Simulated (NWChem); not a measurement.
Molecule: C3H4F2; SMILES CC=C(F)F

Results from NWChem. Pople sets run with spherical d functions. Structure relaxed at the PBE-D3(BJ)/def2-SVP level. Total energies of different functionals are on different scales.

```
level                energy (Ha)  highest occupied level (eV)  orbital gap (eV)  dipole (D)
-------------------  -----------  ---------------------------  ----------------  ----------
B3LYP/6-31G*           -316.3724                        -6.61              7.51        1.36
PBE/6-31G*             -316.0288                        -5.49              5.64        1.16
HCTH/407/6-31G*        -316.3172                        -5.72              5.71        1.21
B97-D/6-31G*           -316.1912                        -5.52              5.70        1.24
Hartree-Fock/6-31G*    -314.7710                        -9.89             15.16        1.73
BP86/6-31G*            -316.3678                        -5.60              5.65        1.18
RPBE/6-31G*            -316.3565                            ?              5.67           ?
```

Some entries are withheld; supply them.


- RPBE/6-31G*, highest occupied level (eV): -5.43
- RPBE/6-31G*, dipole (D): 1.10
